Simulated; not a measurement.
# Pd2Pt: a trial structure relaxed, part 2 of 4

Aim: relax Pd2Pt from this start, fluorite type (Fm-3m, No. 225), and see where it ends.

DFT PBE, scalar-relativistic, plane waves, PAW. Earlier steps stand in the parts before.

### 3 Coarse relaxation (candidate A)

input.yaml, as its differences from that of step 2:

```diff
@@ -22 +22,6 @@
   eigenvalues: true
+relax:
+  adjacent_minimum: "off"
+  f_tol: 0.04
+  max_steps: 70
+  cell: { stress_tol: 0.4 }
```

Run with:

```
$ dft run input.yaml --threads 1 --pin off --max-ram 2560MiB --backend cpu --events-out ev --progress --plain --runs-dir out
```

Log:

```text
Warning: RAYON_NUM_THREADS=1 ignored (pool sized by the plan → 1); use --threads N
Engine: dft, aarch64-unknown-linux-gnu
Pseudopotentials: kind: paw
Pseudopotential: Pd, paw, valence charge 18, recommended cutoff 420 eV (normal), Pd.paw
Pseudopotential: Pt, paw, valence charge 18, recommended cutoff 420 eV (normal), Pt.paw
Functional definition: PBE
  parameter kappa = 0.804
  parameter beta = 0.06672455060314922
  exchange = pbe_x(kappa = kappa, mu = beta*pi^2/3)
  correlation = pbe_c(beta = beta)
Crystal: 3 atoms, lattice volume = 42.785 Å³
Basis set: ecut = 420 eV, 869 PW (Γ), exchange–correlation on 54×54×54 points (8 copies of the dense FFT grid, shifted against one another)
Bands: 33, of which v1, the nominal top of the filled ones, is band 27 counted from 1 (26 counted from 0)
Symmetry: 48 space group operations
Space group: Fm-3m (ITA 225), of the structure as read, at distance tolerance 3.5e-5 Å
k-points: 16 of 216
Non-local potential: Pd, projectors of the file, l = 0: 2, l = 1: 2, l = 2: 2, l = 3: 1
Non-local potential: Pt, projectors of the file, l = 0: 3, l = 1: 2, l = 2: 2, l = 3: 1
PAW form: soft (Blöchl's): semilocal exchange-correlation on the pseudo side does not see the compensation charge
PAW one-centre angular grid: Pd, 590 points (default); XC on 64 Gauss nodes
PAW one-centre angular grid: Pt, 590 points (default); XC on 64 Gauss nodes
Initial density: superposition of atomic densities (neutral atoms: chi_scale 0, normalization atom), corrected by the library's trained network
Initial wavefunctions: pseudopotential atomic-orbital guess
Functional: x = pbe(κ = 0.804, μ = 0.2195149727645171), c = pbe(β = 0.06672455060314922)
SCF iter   1: F=—  HF=-26465.152103 eV  |F-HF|=—  |Δ(HF+E_count)|=         —  Δρ=5.79e-3  dr2=1.93e-2  ethr=1.77e-3  ⟨swp⟩=5.9  Hψ=2079  notcnv=0  defer=3
preconditioner: auto → LDOS  [metal: Δε(μ)=0.075 eV  Ē_g=10.273 eV  σ=0.100 eV  W_gap=0.38  n_scr=14 (ndim 8)  ℏωp=31.1 eV  f_vac=0.022  D(μ)=3.99/eV (n_scr^D=58)  β→1.0]
SCF iter   2: F=—  HF=-26465.151433 eV  |F-HF|=—  |Δ(HF+E_count)|=   6.71e-4  Δρ=2.67e-3  dr2=4.50e-3  ethr=3.57e-5  ⟨swp⟩=1.9  Hψ=736  notcnv=0  defer=8
SCF iter   3: F=—  HF=-26465.150836 eV  |F-HF|=—  |Δ(HF+E_count)|=   5.96e-4  Δρ=1.23e-3  dr2=9.20e-4  ethr=8.34e-6  ⟨swp⟩=1.0  Hψ=510  notcnv=0  defer=8
SCF iter   4: F=—  HF=-26465.150702 eV  |F-HF|=—  |Δ(HF+E_count)|=   1.35e-4  Δρ=6.44e-4  dr2=1.65e-4  ethr=1.70e-6  ⟨swp⟩=2.0  Hψ=752  notcnv=0  defer=8
SCF iter   5: F=—  HF=-26465.150659 eV  |F-HF|=—  |Δ(HF+E_count)|=   4.28e-5  Δρ=1.32e-4  dr2=4.87e-6  ethr=3.05e-7  ⟨swp⟩=2.1  Hψ=761  notcnv=0  defer=8
SCF iter   6: F=—  HF=-26465.150666 eV  |F-HF|=—  |Δ(HF+E_count)|=   7.09e-6  Δρ=1.82e-5  dr2=7.21e-8  ethr=1.85e-10  ⟨swp⟩=7.5  Hψ=2658  notcnv=0
SCF iter   7: F=-26465.150666 eV  HF=-26465.150666 eV  |F-HF|=1.44e-9  |Δ(HF+E_count)|=   1.78e-7  Δρ=1.48e-6  dr2=3.00e-10  ethr=1.34e-10  ⟨swp⟩=2.9  Hψ=1913  notcnv=0
SCF 1 converged in 7 iterations: F = -26465.150666 eV  dr2 = 3.00e-10
relax step   1: F+E_penalty+E_count = -26465.15066605 eV  Δ(F+E_penalty+E_count) = +0.000e0 eV  max|allowed force component| = 4.318e-17 eV/Å  Δτ_max = 0.0000 Å  P = +76.199 GPa  Ω = 42.785 Å³  (7 SCF iters, dr2 threshold 1.00e-7 eV, accepted)
Crystal: 3 atoms, lattice volume = 49.352 Å³
Basis set: ecut = 420 eV, 941 PW (Γ), exchange–correlation on 54×54×54 points (8 copies of the dense FFT grid, shifted against one another)
Initial density: handed on by an earlier stage of this run
Initial wavefunctions: those handed on with the density
iter 1 solved again at ethr=2.30e-4 eV; its pass at ethr=3.10e-3 eV (dr2=1.24e-1 eV) is discarded
SCF iter   1: F=—  HF=-26467.089613 eV  |F-HF|=—  |Δ(HF+E_count)|=         —  Δρ=1.43e-2  dr2=1.20e-1  ethr=2.30e-4  ⟨swp⟩=1.2  Hψ=2410  notcnv=0
preconditioner: auto → LDOS  [metal: Δε(μ)=0.023 eV  Ē_g=8.979 eV  σ=0.100 eV  W_gap=0.13  n_scr=14 (ndim 8)  ℏωp=29.0 eV  f_vac=0.035  D(μ)=4.81/eV (n_scr^D=58)  β→1.0]
SCF iter   2: F=—  HF=-26467.077956 eV  |F-HF|=—  |Δ(HF+E_count)|=   1.17e-2  Δρ=6.22e-3  dr2=3.16e-2  ethr=2.23e-4  ⟨swp⟩=1.0  Hψ=528  notcnv=0
SCF iter   3: F=—  HF=-26467.074719 eV  |F-HF|=—  |Δ(HF+E_count)|=   3.24e-3  Δρ=3.32e-3  dr2=8.99e-3  ethr=5.85e-5  ⟨swp⟩=1.0  Hψ=528  notcnv=0
SCF iter   4: F=—  HF=-26467.073401 eV  |F-HF|=—  |Δ(HF+E_count)|=   1.32e-3  Δρ=2.89e-4  dr2=5.28e-5  ethr=1.66e-5  ⟨swp⟩=1.9  Hψ=581  notcnv=0
SCF iter   5: F=—  HF=-26467.073390 eV  |F-HF|=—  |Δ(HF+E_count)|=   1.06e-5  Δρ=1.17e-4  dr2=4.79e-6  ethr=9.78e-8  ⟨swp⟩=2.0  Hψ=772  notcnv=0
SCF iter   6: F=—  HF=-26467.073391 eV  |F-HF|=—  |Δ(HF+E_count)|=   6.17e-7  Δρ=7.25e-5  dr2=2.28e-6  ethr=8.87e-9  ⟨swp⟩=2.0  Hψ=907  notcnv=0
SCF iter   7: F=-26467.073390 eV  HF=-26467.073390 eV  |F-HF|=1.18e-7  |Δ(HF+E_count)|=   6.42e-7  Δρ=1.80e-5  dr2=1.37e-7  ethr=5.56e-10  ⟨swp⟩=3.1  Hψ=2103  notcnv=0
SCF 2 converged in 7 iterations: F = -26467.073390 eV  dr2 = 1.37e-7
relax step   2: F+E_penalty+E_count = -26467.07338999 eV  Δ(F+E_penalty+E_count) = -1.923e0 eV  max|allowed force component| = 2.529e-16 eV/Å  Δτ_max = 0.0000 Å  P = +24.240 GPa  Ω = 49.352 Å³  energy of the carried Pulay correction = -4.373e-3 eV  (7 SCF iters, dr2 threshold 3.00e-7 eV, accepted)
Crystal: 3 atoms, lattice volume = 53.149 Å³
Basis set: ecut = 420 eV, 1037 PW (Γ), exchange–correlation on 54×54×54 points (8 copies of the dense FFT grid, shifted against one another)
iter 1 solved again at ethr=7.04e-5 eV; its pass at ethr=3.10e-3 eV (dr2=3.80e-2 eV) is discarded
SCF iter   1: F=—  HF=-26467.439946 eV  |F-HF|=—  |Δ(HF+E_count)|=         —  Δρ=7.49e-3  dr2=3.74e-2  ethr=7.04e-5  ⟨swp⟩=1.3  Hψ=2351  notcnv=0
preconditioner: auto → LDOS  [metal: Δε(μ)=0.015 eV  Ē_g=8.382 eV  σ=0.100 eV  W_gap=0.08  n_scr=14 (ndim 8)  ℏωp=27.9 eV  f_vac=0.045  D(μ)=5.56/eV (n_scr^D=64)  β→1.0]
SCF iter   2: F=—  HF=-26467.435667 eV  |F-HF|=—  |Δ(HF+E_count)|=   4.28e-3  Δρ=3.58e-3  dr2=1.04e-2  ethr=6.93e-5  ⟨swp⟩=2.2  Hψ=656  notcnv=0
SCF iter   3: F=—  HF=-26467.435394 eV  |F-HF|=—  |Δ(HF+E_count)|=   2.73e-4  Δρ=3.30e-3  dr2=6.88e-3  ethr=1.92e-5  ⟨swp⟩=2.0  Hψ=760  notcnv=0
SCF iter   4: F=—  HF=-26467.434329 eV  |F-HF|=—  |Δ(HF+E_count)|=   1.07e-3  Δρ=1.34e-3  dr2=1.55e-3  ethr=1.27e-5  ⟨swp⟩=2.4  Hψ=779  notcnv=0
SCF iter   5: F=—  HF=-26467.434089 eV  |F-HF|=—  |Δ(HF+E_count)|=   2.40e-4  Δρ=1.34e-4  dr2=9.51e-6  ethr=2.87e-6  ⟨swp⟩=1.9  Hψ=604  notcnv=0
SCF iter   6: F=—  HF=-26467.434076 eV  |F-HF|=—  |Δ(HF+E_count)|=   1.26e-5  Δρ=1.80e-5  dr2=2.14e-7  ethr=5.56e-10  ⟨swp⟩=4.0  Hψ=2382  notcnv=0
SCF iter   7: F=-26467.434076 eV  HF=-26467.434076 eV  |F-HF|=5.66e-9  |Δ(HF+E_count)|=   5.30e-9  Δρ=4.20e-6  dr2=7.65e-9  ethr=3.96e-10  ⟨swp⟩=2.1  Hψ=1800  notcnv=0
SCF 3 converged in 7 iterations: F = -26467.434076 eV  dr2 = 7.65e-9
relax step   3: F+E_penalty+E_count = -26467.43407629 eV  Δ(F+E_penalty+E_count) = -3.607e-1 eV  max|allowed force component| = 1.326e-16 eV/Å  Δτ_max = 0.0000 Å  P = +7.489 GPa  Ω = 53.149 Å³  energy of the carried Pulay correction = -6.631e-3 eV  (7 SCF iters, dr2 threshold 3.00e-7 eV, accepted)
Crystal: 3 atoms, lattice volume = 55.765 Å³
Basis set: ecut = 420 eV, 1067 PW (Γ), exchange–correlation on 54×54×54 points (8 copies of the dense FFT grid, shifted against one another)
iter 1 solved again at ethr=3.39e-5 eV; its pass at ethr=3.10e-3 eV (dr2=1.83e-2 eV) is discarded
SCF iter   1: F=—  HF=-26467.486963 eV  |F-HF|=—  |Δ(HF+E_count)|=         —  Δρ=5.06e-3  dr2=1.81e-2  ethr=3.39e-5  ⟨swp⟩=1.4  Hψ=2281  notcnv=0
preconditioner: auto → LDOS  [metal: Δε(μ)=0.011 eV  Ē_g=8.019 eV  σ=0.100 eV  W_gap=0.06  n_scr=14 (ndim 8)  ℏωp=27.2 eV  f_vac=0.051  D(μ)=6.17/eV (n_scr^D=64)  β→1.0]
SCF iter   2: F=—  HF=-26467.484740 eV  |F-HF|=—  |Δ(HF+E_count)|=   2.22e-3  Δρ=2.64e-3  dr2=5.38e-3  ethr=3.35e-5  ⟨swp⟩=2.1  Hψ=710  notcnv=0
SCF iter   3: F=—  HF=-26467.484469 eV  |F-HF|=—  |Δ(HF+E_count)|=   2.71e-4  Δρ=2.17e-3  dr2=3.41e-3  ethr=9.96e-6  ⟨swp⟩=2.1  Hψ=765  notcnv=0
SCF iter   4: F=—  HF=-26467.484003 eV  |F-HF|=—  |Δ(HF+E_count)|=   4.66e-4  Δρ=9.53e-4  dr2=8.54e-4  ethr=6.31e-6  ⟨swp⟩=2.4  Hψ=711  notcnv=0
SCF iter   5: F=—  HF=-26467.483882 eV  |F-HF|=—  |Δ(HF+E_count)|=   1.21e-4  Δρ=1.00e-4  dr2=6.96e-6  ethr=1.58e-6  ⟨swp⟩=1.6  Hψ=542  notcnv=0
SCF iter   6: F=—  HF=-26467.483880 eV  |F-HF|=—  |Δ(HF+E_count)|=   1.49e-6  Δρ=2.46e-5  dr2=3.89e-7  ethr=1.29e-8  ⟨swp⟩=2.0  Hψ=773  notcnv=0
SCF iter   7: F=-26467.483880 eV  HF=-26467.483880 eV  |F-HF|=1.49e-9  |Δ(HF+E_count)|=   3.88e-8  Δρ=3.06e-6  dr2=3.86e-9  ethr=5.56e-10  ⟨swp⟩=4.9  Hψ=1952  notcnv=0
SCF 4 converged in 7 iterations: F = -26467.483880 eV  dr2 = 3.86e-9
relax step   4: F+E_penalty+E_count = -26467.48388041 eV  Δ(F+E_penalty+E_count) = -4.980e-2 eV  max|allowed force component| = 1.542e-16 eV/Å  Δτ_max = 0.0000 Å  P = -0.869 GPa  Ω = 55.765 Å³  energy of the carried Pulay correction = -8.087e-3 eV  (7 SCF iters, dr2 threshold 3.00e-7 eV, accepted)
Crystal: 3 atoms, lattice volume = 55.459 Å³
iter 1 solved again at ethr=3.50e-7 eV; its pass at ethr=3.10e-3 eV (dr2=1.89e-4 eV) is discarded
SCF iter   1: F=—  HF=-26467.484926 eV  |F-HF|=—  |Δ(HF+E_count)|=         —  Δρ=5.86e-4  dr2=2.37e-4  ethr=3.50e-7  ⟨swp⟩=2.0  Hψ=2219  notcnv=0
preconditioner: auto → LDOS  [metal: Δε(μ)=0.061 eV  Ē_g=8.066 eV  σ=0.100 eV  W_gap=0.31  n_scr=14 (ndim 8)  ℏωp=27.3 eV  f_vac=0.052  D(μ)=6.02/eV (n_scr^D=64)  β→1.0]
SCF iter   2: F=—  HF=-26467.484886 eV  |F-HF|=—  |Δ(HF+E_count)|=   4.01e-5  Δρ=3.27e-4  dr2=7.57e-5  ethr=3.50e-7  ⟨swp⟩=2.0  Hψ=762  notcnv=0
SCF iter   3: F=—  HF=-26467.484880 eV  |F-HF|=—  |Δ(HF+E_count)|=   5.87e-6  Δρ=2.45e-4  dr2=4.41e-5  ethr=1.40e-7  ⟨swp⟩=2.0  Hψ=767  notcnv=0
SCF iter   4: F=—  HF=-26467.484874 eV  |F-HF|=—  |Δ(HF+E_count)|=   5.78e-6  Δρ=1.14e-4  dr2=1.29e-5  ethr=8.17e-8  ⟨swp⟩=1.7  Hψ=663  notcnv=0
SCF iter   5: F=—  HF=-26467.484873 eV  |F-HF|=—  |Δ(HF+E_count)|=   1.69e-6  Δρ=2.46e-5  dr2=5.75e-7  ethr=2.38e-8  ⟨swp⟩=1.0  Hψ=528  notcnv=0
SCF iter   6: F=-26467.484873 eV  HF=-26467.484873 eV  |F-HF|=4.15e-10  |Δ(HF+E_count)|=   5.93e-8  Δρ=1.98e-6  dr2=1.51e-9  ethr=5.56e-10  ⟨swp⟩=4.0  Hψ=1628  notcnv=0
SCF 5 converged in 6 iterations: F = -26467.484873 eV  dr2 = 1.51e-9
relax step   5: F+E_penalty+E_count = -26467.48487265 eV  Δ(F+E_penalty+E_count) = -9.922e-4 eV  max|allowed force component| = 1.449e-16 eV/Å  Δτ_max = 0.0000 Å  P = +0.008 GPa  Ω = 55.459 Å³  energy of the carried Pulay correction = -7.920e-3 eV  (6 SCF iters, dr2 threshold 3.00e-7 eV, accepted)
Basis set: ecut = 420 eV, 1067 PW (Γ), exchange–correlation on 60×60×60 points (8 copies of the dense FFT grid, shifted against one another)
Initial wavefunctions: pseudopotential atomic-orbital guess (no wavefunctions were taken with the density)
iter 1 solved again at ethr=1.99e-7 eV; its pass at ethr=3.10e-3 eV (dr2=1.08e-4 eV) is discarded
SCF iter   1: F=—  HF=-26467.503769 eV  |F-HF|=—  |Δ(HF+E_count)|=         —  Δρ=1.15e-3  dr2=1.01e-4  ethr=1.99e-7  ⟨swp⟩=2.5  Hψ=3185  notcnv=0
preconditioner: auto → LDOS  [metal: Δε(μ)=0.060 eV  Ē_g=8.068 eV  σ=0.100 eV  W_gap=0.31  n_scr=14 (ndim 8)  ℏωp=27.3 eV  f_vac=0.054  D(μ)=6.03/eV (n_scr^D=64)  β→1.0]
SCF iter   2: F=—  HF=-26467.505587 eV  |F-HF|=—  |Δ(HF+E_count)|=   1.82e-3  Δρ=5.56e-4  dr2=1.42e-4  ethr=1.87e-7  ⟨swp⟩=2.0  Hψ=950  notcnv=0
SCF iter   3: F=—  HF=-26467.505539 eV  |F-HF|=—  |Δ(HF+E_count)|=   4.74e-5  Δρ=1.31e-4  dr2=8.03e-6  ethr=1.87e-7  ⟨swp⟩=2.0  Hψ=869  notcnv=0
SCF iter   4: F=—  HF=-26467.505543 eV  |F-HF|=—  |Δ(HF+E_count)|=   3.85e-6  Δρ=5.16e-5  dr2=2.52e-6  ethr=1.49e-8  ⟨swp⟩=2.1  Hψ=796  notcnv=0
SCF iter   5: F=—  HF=-26467.505546 eV  |F-HF|=—  |Δ(HF+E_count)|=   3.23e-6  Δρ=3.53e-5  dr2=9.75e-7  ethr=4.67e-9  ⟨swp⟩=1.0  Hψ=528  notcnv=0
SCF iter   6: F=—  HF=-26467.505546 eV  |F-HF|=—  |Δ(HF+E_count)|=   1.29e-7  Δρ=4.24e-6  dr2=1.33e-8  ethr=1.81e-9  ⟨swp⟩=1.8  Hψ=572  notcnv=0
SCF iter   7: F=-26467.505546 eV  HF=-26467.505546 eV  |F-HF|=2.55e-11  |Δ(HF+E_count)|=   1.68e-9  Δρ=3.04e-7  dr2=4.97e-11  ethr=3.56e-12  ⟨swp⟩=3.1  Hψ=1996  notcnv=0
SCF 6 converged in 7 iterations: F = -26467.505546 eV  dr2 = 4.97e-11
relax step   6: F+E_penalty+E_count = -26467.50554616 eV  Δ(F+E_penalty+E_count) = -2.067e-2 eV  max|allowed force component| = 1.480e-16 eV/Å  Δτ_max = 0.0000 Å  P = +0.911 GPa  Ω = 55.459 Å³  stress off target by 9.11e-1 GPa  SCF on the basis re-selected at this cell (its energy is not comparable with the rows above)  (7 SCF iters)
basis re-selected at this cell: Δ(F+E_penalty+E_count) = -2.067e-2 eV, ΔP = +0.903 GPa vs the last step (what re-selecting the basis moved, of the pressure what is left beyond the Pulay correction that the steps carried, after the strain that the cell walked since its last selection, with what the two solves' SCF thresholds leave and, on support functions, any second-order correction that the steps lacked; it is no measure of the basis error at this ecutwfc). The dense FFT grid was sized anew with the basis: this SCF ran on 30×30×30 points, the steps before it on 27×27×27, so part of this shift can come from that change (see relax.cell in the input reference). This SCF's stress stands 9.11e-1 GPa from its target on what of the cell is left free (relax.cell.stress_tol is 4.00e-1 GPa) and its largest allowed force component is 1.48e-16 eV/Å (relax.f_tol is 4.00e-2 eV/Å): not within both, so this SCF does not close the relaxation
Crystal: 3 atoms, lattice volume = 55.776 Å³
iter 1 solved again at ethr=3.67e-7 eV; its pass at ethr=3.10e-3 eV (dr2=1.98e-4 eV) is discarded
SCF iter   1: F=—  HF=-26467.506455 eV  |F-HF|=—  |Δ(HF+E_count)|=         —  Δρ=5.94e-4  dr2=2.62e-4  ethr=3.67e-7  ⟨swp⟩=2.0  Hψ=2260  notcnv=0
preconditioner: auto → LDOS  [metal: Δε(μ)=0.057 eV  Ē_g=8.028 eV  σ=0.100 eV  W_gap=0.30  n_scr=14 (ndim 8)  ℏωp=27.2 eV  f_vac=0.055  D(μ)=6.11/eV (n_scr^D=64)  β→1.0]
SCF iter   2: F=—  HF=-26467.506427 eV  |F-HF|=—  |Δ(HF+E_count)|=   2.78e-5  Δρ=3.68e-4  dr2=8.87e-5  ethr=3.67e-7  ⟨swp⟩=2.0  Hψ=766  notcnv=0
SCF iter   3: F=—  HF=-26467.506419 eV  |F-HF|=—  |Δ(HF+E_count)|=   8.76e-6  Δρ=2.49e-4  dr2=4.73e-5  ethr=1.64e-7  ⟨swp⟩=2.0  Hψ=767  notcnv=0
SCF iter   4: F=—  HF=-26467.506413 eV  |F-HF|=—  |Δ(HF+E_count)|=   5.56e-6  Δρ=1.30e-4  dr2=1.65e-5  ethr=8.76e-8  ⟨swp⟩=1.0  Hψ=528  notcnv=0
SCF iter   5: F=—  HF=-26467.506411 eV  |F-HF|=—  |Δ(HF+E_count)|=   2.16e-6  Δρ=3.59e-5  dr2=1.24e-6  ethr=3.05e-8  ⟨swp⟩=1.1  Hψ=531  notcnv=0
SCF iter   6: F=-26467.506411 eV  HF=-26467.506411 eV  |F-HF|=2.52e-9  |Δ(HF+E_count)|=   1.47e-7  Δρ=2.14e-6  dr2=3.95e-9  ethr=5.56e-10  ⟨swp⟩=3.0  Hψ=1801  notcnv=0
SCF 7 converged in 6 iterations: F = -26467.506411 eV  dr2 = 3.95e-9
relax step   7: F+E_penalty+E_count = -26467.50641076 eV  Δ(F+E_penalty+E_count) = -8.646e-4 eV  max|allowed force component| = 1.357e-16 eV/Å  Δτ_max = 0.0000 Å  P = +0.096 GPa  Ω = 55.776 Å³  energy of the carried Pulay correction = -1.256e-4 eV  (6 SCF iters, dr2 threshold 3.00e-7 eV, accepted)
iter 1 solved again at ethr=1.85e-8 eV; its pass at ethr=3.10e-3 eV (dr2=9.98e-6 eV) is discarded
SCF iter   1: F=—  HF=-26467.506503 eV  |F-HF|=—  |Δ(HF+E_count)|=         —  Δρ=1.13e-5  dr2=1.72e-8  ethr=1.85e-8  ⟨swp⟩=3.5  Hψ=3536  notcnv=0
preconditioner: auto → LDOS  [metal: Δε(μ)=0.059 eV  Ē_g=8.026 eV  σ=0.100 eV  W_gap=0.30  n_scr=14 (ndim 8)  ℏωp=27.2 eV  f_vac=0.055  D(μ)=6.10/eV (n_scr^D=64)  β→1.0]
SCF iter   2: F=—  HF=-26467.506502 eV  |F-HF|=—  |Δ(HF+E_count)|=   8.32e-7  Δρ=5.56e-6  dr2=1.55e-8  ethr=3.18e-11  ⟨swp⟩=2.0  Hψ=966  notcnv=0
SCF iter   3: F=—  HF=-26467.506502 eV  |F-HF|=—  |Δ(HF+E_count)|=   2.80e-9  Δρ=2.17e-6  dr2=3.90e-9  ethr=2.87e-11  ⟨swp⟩=2.1  Hψ=828  notcnv=0
SCF iter   4: F=-26467.506502 eV  HF=-26467.506502 eV  |F-HF|=1.64e-9  |Δ(HF+E_count)|=  4.66e-10  Δρ=1.35e-6  dr2=1.76e-9  ethr=3.56e-12  ⟨swp⟩=4.2  Hψ=1716  notcnv=0
SCF 8 converged in 4 iterations: F = -26467.506502 eV  dr2 = 1.76e-9
relax step   8: F+E_penalty+E_count = -26467.50650238 eV  Δ(F+E_penalty+E_count) = -9.162e-5 eV  max|allowed force component| = 1.357e-16 eV/Å  Δτ_max = 0.0000 Å  P = +0.090 GPa  Ω = 55.776 Å³  stress off target by 8.99e-2 GPa  SCF on the basis re-selected at this cell (its energy is not comparable with the rows above)  (4 SCF iters)
basis re-selected at this cell: Δ(F+E_penalty+E_count) = -9.162e-5 eV, ΔP = -0.006 GPa vs the last step (what re-selecting the basis moved, of the pressure what is left beyond the Pulay correction that the steps carried, after the strain that the cell walked since its last selection, with what the two solves' SCF thresholds leave and, on support functions, any second-order correction that the steps lacked; it is no measure of the basis error at this ecutwfc). This SCF's stress stands 8.99e-2 GPa from its target on what of the cell is left free (relax.cell.stress_tol is 4.00e-1 GPa) and its largest allowed force component is 1.36e-16 eV/Å (relax.f_tol is 4.00e-2 eV/Å): within both
SCF converged after 4 iterations
Free energy (F): -26467.506502 eV
Harris-Foulkes:  -26467.506502 eV  (|F-HF|=1.64e-9)
Internal energy: -26467.476000 eV  (E = F + TS)
E sigma→0 (E₀):  -26467.491251 eV
Entropy (-TS):   -0.030503 eV (-10.168 meV/atom)
Fermi energy:    15.624210 eV
--- Per-component energies (eV) ---
  E_band       = -674.717099
  E_kinetic    = 1662.980100
  E_local      = -6401.224027  (includes V_loc(G=0)·N_el)
  E_nonlocal   = 635.092833
  E_hartree    = 2550.202998
  E_xc         = -597.024389
  E_vxc        = -723.097532  (∫ρ·V_xc dr)
  E_paw        = -16955.179706  (= ΣΔE_a)
  E_vpaw       = -948.874548  (= ΣTr[D̂ρ^β])
  E_aug_tail   = 0.000578  (compensation charges beyond the density's cutoff)
  E_ewald      = -7362.324388
  E_smearing   = -0.030503  (= −TS)
  E_closure    = 0.000000  (closes the sum)
  Σ components = -26467.506502   (vs F -26467.506502, Δ=0.00e0)
--- Forces (eV/Å), atoms counted from 1 ---
  atom   1  Pd    -0.00000000     0.00000000     0.00000000
  atom   2  Pd     0.00000000    -0.00000000    -0.00000000
  atom   3  Pt     0.00000000    -0.00000000     0.00000000
  max |Σ_I F_I| component: 3.70e-17 eV/Å
--- Stress (GPa, compression-positive) ---
        0.089865       0.000000      -0.000000
        0.000000       0.089865       0.000000
       -0.000000       0.000000       0.089865
  P = ⅓ Tr σ = 0.0899 GPa (0.899 kbar)
--- Band table (eV; the first three rows and the last of 16) ---
  k-point 0: bands = ["-82.3200", "-68.3550", "-68.3414", "-36.5528", "-36.5528", "-36.5528", "-34.1097", "-34.1097", "-34.1097", "-34.0385", "-34.0385", "-34.0385", "8.8635", "10.9958", "10.9958", "12.0404", "12.0404", "12.0404", "12.3173", "12.3173", "12.3173", "15.1321", "15.1321", "15.1321", "15.1575", "15.1575", "15.1712", "15.1712", "24.3633", "25.3678", "25.3678", "25.3678", "25.8928"]
  k-point 1: bands = ["-82.3200", "-68.3541", "-68.3423", "-36.5536", "-36.5536", "-36.5524", "-34.1046", "-34.1046", "-34.1019", "-34.0473", "-34.0427", "-34.0427", "9.2319", "11.1540", "11.1540", "11.6937", "11.8540", "11.8540", "12.5679", "12.5679", "12.7851", "14.6537", "14.6682", "14.6682", "15.0982", "15.0982", "15.4395", "15.4395", "21.7634", "24.3177", "24.3177", "24.5640", "26.2268"]
  k-point 2: bands = ["-82.3200", "-68.3517", "-68.3448", "-36.5553", "-36.5553", "-36.5517", "-34.0914", "-34.0914", "-34.0868", "-34.0645", "-34.0541", "-34.0541", "10.1366", "11.5363", "11.5587", "11.5587", "11.6647", "11.6647", "12.9147", "12.9147", "13.1172", "13.9801", "13.9979", "13.9979", "14.9940", "14.9940", "15.5856", "15.5856", "18.4187", "23.3685", "23.3685", "24.6885", "25.6020"]
  k-point 15: bands = ["-82.3200", "-68.3494", "-68.3471", "-36.5602", "-36.5564", "-36.5488", "-34.1207", "-34.0999", "-34.0839", "-34.0565", "-34.0412", "-34.0379", "10.9622", "10.9696", "11.2481", "11.6850", "11.7479", "12.6646", "12.8236", "13.0950", "13.3017", "14.1331", "14.1475", "14.2371", "14.9997", "15.5095", "16.0732", "16.4345", "17.3180", "17.7488", "17.8889", "25.5938", "25.6905"]
--- Relaxed structure (6 steps of the walk, 6 accepted, 2 SCFs on fresh bases) ---
  F+E_penalty+E_count = -26467.50650238 eV   max|allowed force component| = 1.357e-16 eV/Å   (the final SCF, on the basis selected at the relaxed cell)
  cell:  # Å, volume = 55.7755 Å³
    - [5.7959858697904995e-34, 3.0325261220312782, 3.0325261220312782]
    - [3.0325261220312782, -1.3375353410068576e-34, 3.0325261220312782]
    - [3.0325261220312782, 3.0325261220312782, -7.1335208460538254e-34]
  atoms:
    - { symbol: Pd, position: [0.25, 0.25, 0.25] }
    - { symbol: Pd, position: [0.7500000000000002, 0.7500000000000002, 0.7500000000000002] }
    - { symbol: Pt, position: [1.8407136714817576e-33, -2.2603538704997323e-33, -5.427077573838229e-34] }
```

Wall time 14 s (1 thread of Arm Neoverse V1, shared host); peak memory 0.32 GiB.

Relaxation path:

```csv
step,energy from step 1 (eV/cell),largest force component (eV/Å),pressure (GPa),volume (Å³)
1,0.0000,0.0000,76.20,42.78
2,-1.9227,0.0000,24.24,49.35
3,-2.2834,0.0000,7.49,53.15
4,-2.3332,0.0000,-0.87,55.76
5,-2.3342,0.0000,0.01,55.46
6,-2.3549,0.0000,0.91,55.46
7,-2.3557,0.0000,0.10,55.78
8,-2.3558,0.0000,0.09,55.78
```

Step 1 is the start. Steps 6, 8 each repeat the geometry before them on a plane-wave basis chosen anew, so the energy can jump there without any move.

Lengths and angles in the start's conventional setting:

|  | before | after | change |
| --- | --- | --- | --- |
| a (Å) | 5.552 | 6.065 | +9.2 % |
| b (Å) | 5.552 | 6.065 | +9.2 % |
| c (Å) | 5.552 | 6.065 | +9.2 % |
| volume (Å³/atom) | 14.26 | 18.59 | +30.4 % |
| shortest distance (Å) | 2.404 | 2.626 | +9.2 % |
| space group (0.01 Å) | Fm-3m | Fm-3m | same |

Forces and stress were held to the start's 48 operations: a distortion of lower symmetry was not tested.

(Continued in part 3 of 4.)
